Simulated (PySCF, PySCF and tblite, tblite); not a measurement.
# C6H9O+: a scan of pyramidal angle, part 3 of 4

PySCF and tblite. Atoms count from 0. Earlier steps stand in the parts before.

## (13) Shieldings, coordinate held at 36.2: B3LYP/pcSseg-1

Job settings and geometry (Å):

```
{"job": {"kind": "nmr", "xc": "B3LYP", "basis": "pcSseg-1", "every": 1, "pop": false}, "charge": 1, "multiplicity": 1}
C      3.094277     0.412695    -0.343202
C      2.051488    -0.168724    -0.419633
C      0.775226    -0.842558    -0.494545
C     -0.061091    -0.846268     0.800266
O     -1.208177    -0.283953     0.079638
C     -1.895299     0.825785     0.671600
C     -0.383085    -0.029852    -1.106412
H      4.022798     0.901193    -0.289486
H      0.899392    -1.830335    -0.939739
H     -0.319991    -1.813791     1.231039
H      0.317557    -0.170523     1.569017
H     -1.215026     1.644649     0.915515
H     -2.650727     1.165134    -0.037575
H     -2.386848     0.465770     1.575725
H     -0.157799     1.030306    -1.234681
H     -0.864425    -0.431195    -1.998777
```

Log:

```text
coarse grid: 13184 points
cycle   1  E = -308.7274527872  dE =  1.261e+00  |g| = 4.490e-01  |ddm| = 3.596e+00
cycle   2  E = -308.7030672376  dE =  2.439e-02  |g| = 5.291e-01  |ddm| = 1.088e+00
cycle   3  E = -308.7678194701  dE = -6.475e-02  |g| = 1.898e-01  |ddm| = 5.924e-01
cycle   4  E = -308.7758603856  dE = -8.041e-03  |g| = 6.457e-02  |ddm| = 1.615e-01
cycle   5  E = -308.7768412922  dE = -9.809e-04  |g| = 1.147e-02  |ddm| = 4.895e-02
cycle   6  E = -308.7768684777  dE = -2.719e-05  |g| = 3.985e-03  |ddm| = 1.259e-02
cycle   7  E = -308.7768715093  dE = -3.032e-06  |g| = 1.206e-03  |ddm| = 3.509e-03
final grid: 126808 points
cycle   8  E = -308.8472876283  dE = -3.359e-05  |g| = 9.504e-03  |ddm| = 3.540e-02
cycle   9  E = -308.8472679538  dE =  1.967e-05  |g| = 1.450e-02  |ddm| = 1.355e-02
cycle  10  E = -308.8473044561  dE = -3.650e-05  |g| = 1.684e-03  |ddm| = 8.076e-03
cycle  11  E = -308.8473050473  dE = -5.911e-07  |g| = 3.737e-04  |ddm| = 1.348e-03
cycle  12  E = -308.8473050696  dE = -2.230e-08  |g| = 2.206e-04  |ddm| = 3.769e-04
cycle  13  E = -308.8473050813  dE = -1.173e-08  |g| = 3.675e-05  |ddm| = 1.652e-04
cycle  14  E = -308.8473050816  dE = -3.104e-10  |g| = 9.685e-06  |ddm| = 4.368e-05
converged SCF energy = -308.8473050816

GIAO shielding tensors (ppm)
atom      isotropic    diamagn.    paramagn.     s11        s22        s33       span
  0 C       91.660     256.465    -164.805     15.924     23.380    235.675    219.751
  1 C      105.477     258.335    -152.858      6.341     14.560    295.530    289.189
  2 C      157.269     254.486     -97.216    141.041    162.213    168.554     27.513
  3 C       77.090     251.429    -174.339     28.217     50.368    152.686    124.469
  4 O      310.172     401.260     -91.089    244.358    327.816    358.341    113.982
  5 C      105.776     245.780    -140.004     64.573     72.617    180.138    115.566
  6 C       77.082     251.438    -174.357     28.102     50.382    152.760    124.659
  7 H       29.140      33.108      -3.969     24.371     24.576     38.472     14.101
  8 H       27.527      27.649      -0.121     22.200     27.546     32.836     10.636
  9 H       25.619      29.184      -3.565     22.679     24.801     29.377      6.698
 10 H       26.279      31.088      -4.809     21.973     27.296     29.569      7.596
 11 H       27.530      29.625      -2.095     24.549     25.672     32.369      7.820
 12 H       27.327      27.088       0.239     23.662     24.573     33.747     10.085
 13 H       27.324      27.082       0.242     23.652     24.569     33.750     10.099
 14 H       26.276      31.082      -4.806     21.973     27.279     29.575      7.602
 15 H       25.617      29.176      -3.560     22.672     24.802     29.376      6.704
```

Run time: 29 s. Hardware: 1 thread of Arm Neoverse N1, shared host; peak memory 0.81 GiB.

This run: HOMO -11.88 eV, LUMO -4.97 eV.

## (14) Couplings, coordinate held at -42.7: B3LYP/6-31G*+pcJ-1

Job settings and geometry (Å):

```
{"job": {"kind": "j", "xc": "B3LYP", "basis": {"default": "6-31G*", "H": "pcJ-1"}, "nuclei": ["H"], "every": 2, "pop": false}, "charge": 1, "multiplicity": 1}
C      3.265784     0.040705    -0.478304
C      2.121476    -0.305542    -0.516873
C      0.726798    -0.693310    -0.535569
C      0.036575    -0.630544     0.832909
O     -0.629074     0.650750     0.487752
C     -2.057204     0.573193     0.660245
C     -0.240405     0.430861    -0.927722
H      4.277165     0.324241    -0.459726
H      0.606334    -1.628578    -1.083023
H     -0.685382    -1.423659     1.022349
H      0.689991    -0.492970     1.697085
H     -2.495389     1.470725     0.219624
H     -2.482539    -0.316364     0.195628
H     -2.264960     0.572552     1.731751
H      0.208845     1.337089    -1.339376
H     -1.087465     0.115413    -1.535742
```

Log:

```text
coarse grid: 13184 points
cycle   1  E = -308.8823238481  dE =  1.262e+00  |g| = 4.502e-01  |ddm| = 3.760e+00
cycle   2  E = -308.8569352050  dE =  2.539e-02  |g| = 5.385e-01  |ddm| = 1.205e+00
cycle   3  E = -308.9260961296  dE = -6.916e-02  |g| = 1.982e-01  |ddm| = 7.134e-01
cycle   4  E = -308.9352574875  dE = -9.161e-03  |g| = 6.071e-02  |ddm| = 2.122e-01
cycle   5  E = -308.9361241802  dE = -8.667e-04  |g| = 1.509e-02  |ddm| = 5.564e-02
cycle   6  E = -308.9361695274  dE = -4.535e-05  |g| = 5.603e-03  |ddm| = 1.303e-02
cycle   7  E = -308.9361750884  dE = -5.561e-06  |g| = 1.586e-03  |ddm| = 4.542e-03
final grid: 126808 points
cycle   8  E = -308.8816960418  dE = -3.841e-05  |g| = 8.837e-03  |ddm| = 4.072e-02
cycle   9  E = -308.8816765123  dE =  1.953e-05  |g| = 1.371e-02  |ddm| = 1.388e-02
cycle  10  E = -308.8817120015  dE = -3.549e-05  |g| = 1.729e-03  |ddm| = 8.453e-03
cycle  11  E = -308.8817126510  dE = -6.495e-07  |g| = 4.511e-04  |ddm| = 1.560e-03
cycle  12  E = -308.8817126855  dE = -3.453e-08  |g| = 2.598e-04  |ddm| = 5.627e-04
cycle  13  E = -308.8817127020  dE = -1.652e-08  |g| = 4.041e-05  |ddm| = 2.347e-04
cycle  14  E = -308.8817127024  dE = -3.962e-10  |g| = 9.589e-06  |ddm| = 5.518e-05
converged SCF energy = -308.8817127024

Indirect spin-spin couplings (Hz)
  i      j    bonds     total        FC       PSO       DSO        SD
  7 H    8 H    4     -4.085    -3.541     1.010    -1.553         -
  7 H    9 H    5     -0.496    -0.066     0.797    -1.227         -
  7 H   11 H    7     -0.328    -0.070     0.493    -0.751         -
  7 H   12 H    7     -0.328    -0.029     0.583    -0.882         -
  7 H   13 H    7     -0.327    -0.069     0.492    -0.750         -
  7 H   15 H    5     -0.485    -0.055     0.799    -1.229         -
  8 H    9 H    3      9.341     9.140    -0.006     0.208         -
  8 H   10 H    3      4.179     4.772     1.434    -2.027         -
  8 H   11 H    5     -0.365     0.017     0.975    -1.357         -
  8 H   12 H    5     -0.157    -0.199    -0.003     0.046         -
  8 H   13 H    5     -0.368     0.016     0.980    -1.364         -
  8 H   14 H    3      4.142     4.733     1.430    -2.021         -
  8 H   15 H    3      9.390     9.182    -0.018     0.225         -
  9 H   10 H    2    -11.041   -10.542     1.746    -2.244         -
  9 H   11 H    4     -0.409     0.160     1.273    -1.841         -
  9 H   13 H    4      0.176    -0.020    -0.348     0.544         -
  9 H   14 H    4     -1.458    -0.614     1.708    -2.552         -
  9 H   15 H    4     -0.294    -0.148     0.284    -0.429         -
 10 H   11 H    4     -0.362     0.233     1.382    -1.976         -
 10 H   12 H    4     -0.803    -0.291     1.140    -1.652         -
 10 H   13 H    4     -0.160    -0.083     0.157    -0.234         -
 10 H   14 H    4      1.342     1.851     1.175    -1.684         -
 10 H   15 H    4     -1.466    -0.622     1.708    -2.551         -
 11 H   12 H    2    -12.175   -11.532     1.924    -2.567         -
 11 H   13 H    2    -16.629   -16.011     1.964    -2.582         -
 11 H   15 H    4      0.194    -0.014    -0.372     0.580         -
 12 H   13 H    2    -12.051   -11.404     1.930    -2.578         -
 12 H   14 H    4     -0.801    -0.288     1.143    -1.655         -
 13 H   14 H    4     -0.370     0.223     1.377    -1.970         -
 13 H   15 H    4     -0.386     0.184     1.275    -1.845         -
 14 H   15 H    2    -11.054   -10.559     1.743    -2.238         -
```

It took 40 s on 1 thread of Arm Neoverse N1, shared host; peak memory 0.97 GiB.

Key values: HOMO -11.51 eV, LUMO -4.74 eV.

## (15) Couplings, coordinate held at 0.3: B3LYP/6-31G*+pcJ-1

Job settings and geometry (Å):

```
{"job": {"kind": "j", "xc": "B3LYP", "basis": {"default": "6-31G*", "H": "pcJ-1"}, "nuclei": ["H"], "every": 2, "pop": false}, "charge": 1, "multiplicity": 1}
C      3.205218     0.274413    -0.427905
C      2.124282    -0.237066    -0.465594
C      0.803314    -0.824645    -0.494812
C      0.032287    -0.752069     0.845727
O     -0.920921     0.127701     0.208465
C     -2.077113     0.812194     0.698795
C     -0.296422     0.085285    -1.094042
H      4.164907     0.701876    -0.406384
H      0.844633    -1.822578    -0.932714
H     -0.431913    -1.681858     1.183452
H      0.566604    -0.267899     1.667299
H     -1.807821     1.803425     1.073026
H     -2.793058     0.902556    -0.118591
H     -2.512651     0.215008     1.500274
H      0.041643     1.069077    -1.429763
H     -0.944731    -0.375077    -1.843516
```

Log:

```text
coarse grid: 13184 points
cycle   1  E = -308.8894743647  dE =  1.277e+00  |g| = 4.209e-01  |ddm| = 3.759e+00
cycle   2  E = -308.8674237384  dE =  2.205e-02  |g| = 5.049e-01  |ddm| = 1.083e+00
cycle   3  E = -308.9282980174  dE = -6.087e-02  |g| = 1.869e-01  |ddm| = 6.322e-01
cycle   4  E = -308.9365277094  dE = -8.230e-03  |g| = 5.627e-02  |ddm| = 1.995e-01
cycle   5  E = -308.9372725914  dE = -7.449e-04  |g| = 1.362e-02  |ddm| = 4.962e-02
cycle   6  E = -308.9373113717  dE = -3.878e-05  |g| = 3.861e-03  |ddm| = 1.183e-02
cycle   7  E = -308.9373140240  dE = -2.652e-06  |g| = 1.219e-03  |ddm| = 3.433e-03
final grid: 126808 points
cycle   8  E = -308.8825840718  dE = -3.689e-05  |g| = 7.452e-03  |ddm| = 3.184e-02
cycle   9  E = -308.8825779960  dE =  6.076e-06  |g| = 9.598e-03  |ddm| = 1.139e-02
cycle  10  E = -308.8825960504  dE = -1.805e-05  |g| = 1.631e-03  |ddm| = 6.438e-03
cycle  11  E = -308.8825966071  dE = -5.567e-07  |g| = 4.297e-04  |ddm| = 1.454e-03
cycle  12  E = -308.8825966439  dE = -3.678e-08  |g| = 2.036e-04  |ddm| = 4.993e-04
cycle  13  E = -308.8825966538  dE = -9.916e-09  |g| = 3.281e-05  |ddm| = 1.827e-04
cycle  14  E = -308.8825966541  dE = -2.759e-10  |g| = 6.845e-06  |ddm| = 4.345e-05
converged SCF energy = -308.8825966541

Indirect spin-spin couplings (Hz)
  i      j    bonds     total        FC       PSO       DSO        SD
  7 H    8 H    4     -4.023    -3.478     1.005    -1.551         -
  7 H    9 H    5     -0.440    -0.025     0.763    -1.177         -
  7 H   11 H    7     -0.168     0.005     0.264    -0.437         -
  7 H   12 H    7     -0.302    -0.038     0.509    -0.773         -
  7 H   13 H    7     -0.302    -0.039     0.508    -0.771         -
  7 H   15 H    5     -0.440    -0.025     0.763    -1.177         -
  8 H    9 H    3      9.421     9.221    -0.006     0.206         -
  8 H   10 H    3      5.494     6.156     1.537    -2.199         -
  8 H   11 H    5     -0.666    -0.194     1.144    -1.617         -
  8 H   12 H    5     -0.314    -0.000     0.824    -1.138         -
  8 H   13 H    5     -0.320    -0.004     0.828    -1.144         -
  8 H   14 H    3      5.497     6.158     1.537    -2.199         -
  8 H   15 H    3      9.427     9.227    -0.006     0.206         -
  9 H   10 H    2     -7.705    -7.202     1.818    -2.320         -
  9 H   11 H    4      0.322     0.804     1.108    -1.590         -
  9 H   12 H    4     -0.657    -0.258     0.929    -1.329         -
  9 H   13 H    4      0.454     0.226    -0.472     0.700         -
  9 H   14 H    4     -0.467     0.371     1.717    -2.554         -
  9 H   15 H    4     -0.762    -0.419     0.723    -1.066         -
 10 H   11 H    4      0.653     0.655     0.008    -0.010         -
 10 H   12 H    4     -0.789    -0.203     1.372    -1.958         -
 10 H   14 H    4     -0.701    -0.314     0.828    -1.215         -
 10 H   15 H    4     -0.466     0.371     1.717    -2.554         -
 11 H   12 H    2    -12.336   -11.646     2.059    -2.749         -
 11 H   13 H    2    -12.413   -11.722     2.059    -2.750         -
 11 H   14 H    4      0.664     0.660    -0.005     0.009         -
 11 H   15 H    4      0.328     0.806     1.099    -1.578         -
 12 H   13 H    2    -16.909   -16.211     1.996    -2.694         -
 12 H   15 H    4      0.466     0.238    -0.475     0.704         -
 13 H   14 H    4     -0.802    -0.216     1.371    -1.958         -
 13 H   15 H    4     -0.670    -0.267     0.940    -1.344         -
 14 H   15 H    2     -7.726    -7.225     1.818    -2.319         -
```

Wall time 39 s (1 thread of Arm Neoverse N1, shared host); peak memory 0.9 GiB.

Key values: HOMO -11.47 eV, LUMO -4.71 eV.

## (16) Couplings, coordinate held at 43.9: B3LYP/6-31G*+pcJ-1

Job settings and geometry (Å):

```
{"job": {"kind": "j", "xc": "B3LYP", "basis": {"default": "6-31G*", "H": "pcJ-1"}, "nuclei": ["H"], "every": 2, "pop": false}, "charge": 1, "multiplicity": 1}
C      2.615276     0.864554    -0.073806
C      1.755197     0.056619    -0.273252
C      0.685911    -0.892923    -0.499256
C     -0.240991    -1.109390     0.702884
O     -1.323074    -0.294236     0.093370
C     -1.323140     1.033923     0.661970
C     -0.556331    -0.304854    -1.178815
H      3.393769     1.551325     0.087869
H      1.084193    -1.800153    -0.954240
H     -0.607723    -2.131514     0.813540
H      0.088379    -0.720767     1.665599
H     -0.322328     1.467588     0.675452
H     -1.996503     1.651442     0.065821
H     -1.719456     0.961854     1.675840
H     -0.463416     0.685547    -1.622054
H     -1.057572    -0.983529    -1.871302
```

Log:

```text
coarse grid: 13184 points
cycle   1  E = -308.8849979696  dE =  1.261e+00  |g| = 4.436e-01  |ddm| = 3.732e+00
cycle   2  E = -308.8581074590  dE =  2.689e-02  |g| = 5.378e-01  |ddm| = 1.127e+00
cycle   3  E = -308.9260748103  dE = -6.797e-02  |g| = 1.979e-01  |ddm| = 6.714e-01
cycle   4  E = -308.9353073818  dE = -9.233e-03  |g| = 5.949e-02  |ddm| = 2.047e-01
cycle   5  E = -308.9361489941  dE = -8.416e-04  |g| = 1.329e-02  |ddm| = 5.494e-02
cycle   6  E = -308.9361842935  dE = -3.530e-05  |g| = 5.259e-03  |ddm| = 1.248e-02
cycle   7  E = -308.9361893470  dE = -5.054e-06  |g| = 1.500e-03  |ddm| = 4.374e-03
final grid: 126808 points
cycle   8  E = -308.8818047411  dE = -4.307e-05  |g| = 9.036e-03  |ddm| = 3.558e-02
cycle   9  E = -308.8817854132  dE =  1.933e-05  |g| = 1.383e-02  |ddm| = 1.419e-02
cycle  10  E = -308.8818217952  dE = -3.638e-05  |g| = 1.732e-03  |ddm| = 8.622e-03
cycle  11  E = -308.8818224313  dE = -6.361e-07  |g| = 4.184e-04  |ddm| = 1.561e-03
cycle  12  E = -308.8818224566  dE = -2.530e-08  |g| = 2.677e-04  |ddm| = 5.182e-04
cycle  13  E = -308.8818224742  dE = -1.760e-08  |g| = 4.976e-05  |ddm| = 2.477e-04
cycle  14  E = -308.8818224748  dE = -5.903e-10  |g| = 1.018e-05  |ddm| = 5.775e-05
converged SCF energy = -308.8818224748

Indirect spin-spin couplings (Hz)
  i      j    bonds     total        FC       PSO       DSO        SD
  7 H    8 H    4     -4.141    -3.600     1.003    -1.544         -
  7 H    9 H    5     -0.493    -0.053     0.829    -1.269         -
  7 H   12 H    7     -0.276    -0.029     0.444    -0.691         -
  7 H   13 H    7     -0.274    -0.028     0.443    -0.689         -
  7 H   15 H    5     -0.494    -0.054     0.829    -1.268         -
  8 H    9 H    3      8.931     8.732     0.042     0.157         -
  8 H   10 H    3      3.701     4.288     1.377    -1.964         -
  8 H   11 H    5     -0.532    -0.068     1.044    -1.508         -
  8 H   12 H    5     -0.507     0.013     1.234    -1.753         -
  8 H   13 H    5     -0.505     0.014     1.233    -1.752         -
  8 H   14 H    3      3.698     4.285     1.378    -1.966         -
  8 H   15 H    3      8.931     8.732     0.041     0.158         -
  9 H   10 H    2    -12.545   -12.047     1.741    -2.240         -
  9 H   11 H    4     -0.974    -0.330     1.331    -1.975         -
  9 H   12 H    4      0.859     1.487     1.477    -2.106         -
  9 H   13 H    4     -0.322    -0.012     0.675    -0.985         -
  9 H   14 H    4     -1.451    -0.611     1.699    -2.538         -
  9 H   15 H    4     -0.290    -0.194     0.213    -0.309         -
 10 H   11 H    4      0.307    -0.172    -0.950     1.429         -
 10 H   12 H    4     -0.214     0.362     1.281    -1.858         -
 10 H   13 H    4      0.232    -0.211    -0.864     1.307         -
 10 H   14 H    4      2.108     2.678     1.274    -1.844         -
 10 H   15 H    4     -1.449    -0.609     1.698    -2.538         -
 11 H   12 H    2    -12.133   -11.552     1.832    -2.413         -
 11 H   13 H    2    -12.145   -11.565     1.831    -2.411         -
 11 H   14 H    4      0.307    -0.179    -0.964     1.450         -
 11 H   15 H    4     -0.972    -0.329     1.329    -1.972         -
 12 H   13 H    2    -16.172   -15.576     1.928    -2.524         -
 12 H   14 H    4      0.227    -0.209    -0.849     1.285         -
 12 H   15 H    4     -0.332    -0.021     0.677    -0.988         -
 13 H   14 H    4     -0.219     0.357     1.282    -1.858         -
 13 H   15 H    4      0.858     1.487     1.480    -2.109         -
 14 H   15 H    2    -12.533   -12.033     1.743    -2.242         -
```

It took 41 s on 1 thread of Arm Neoverse N1, shared host; peak memory 0.97 GiB.

In short: HOMO -11.79 eV, LUMO -4.70 eV.

(Continued in part 4 of 4.)
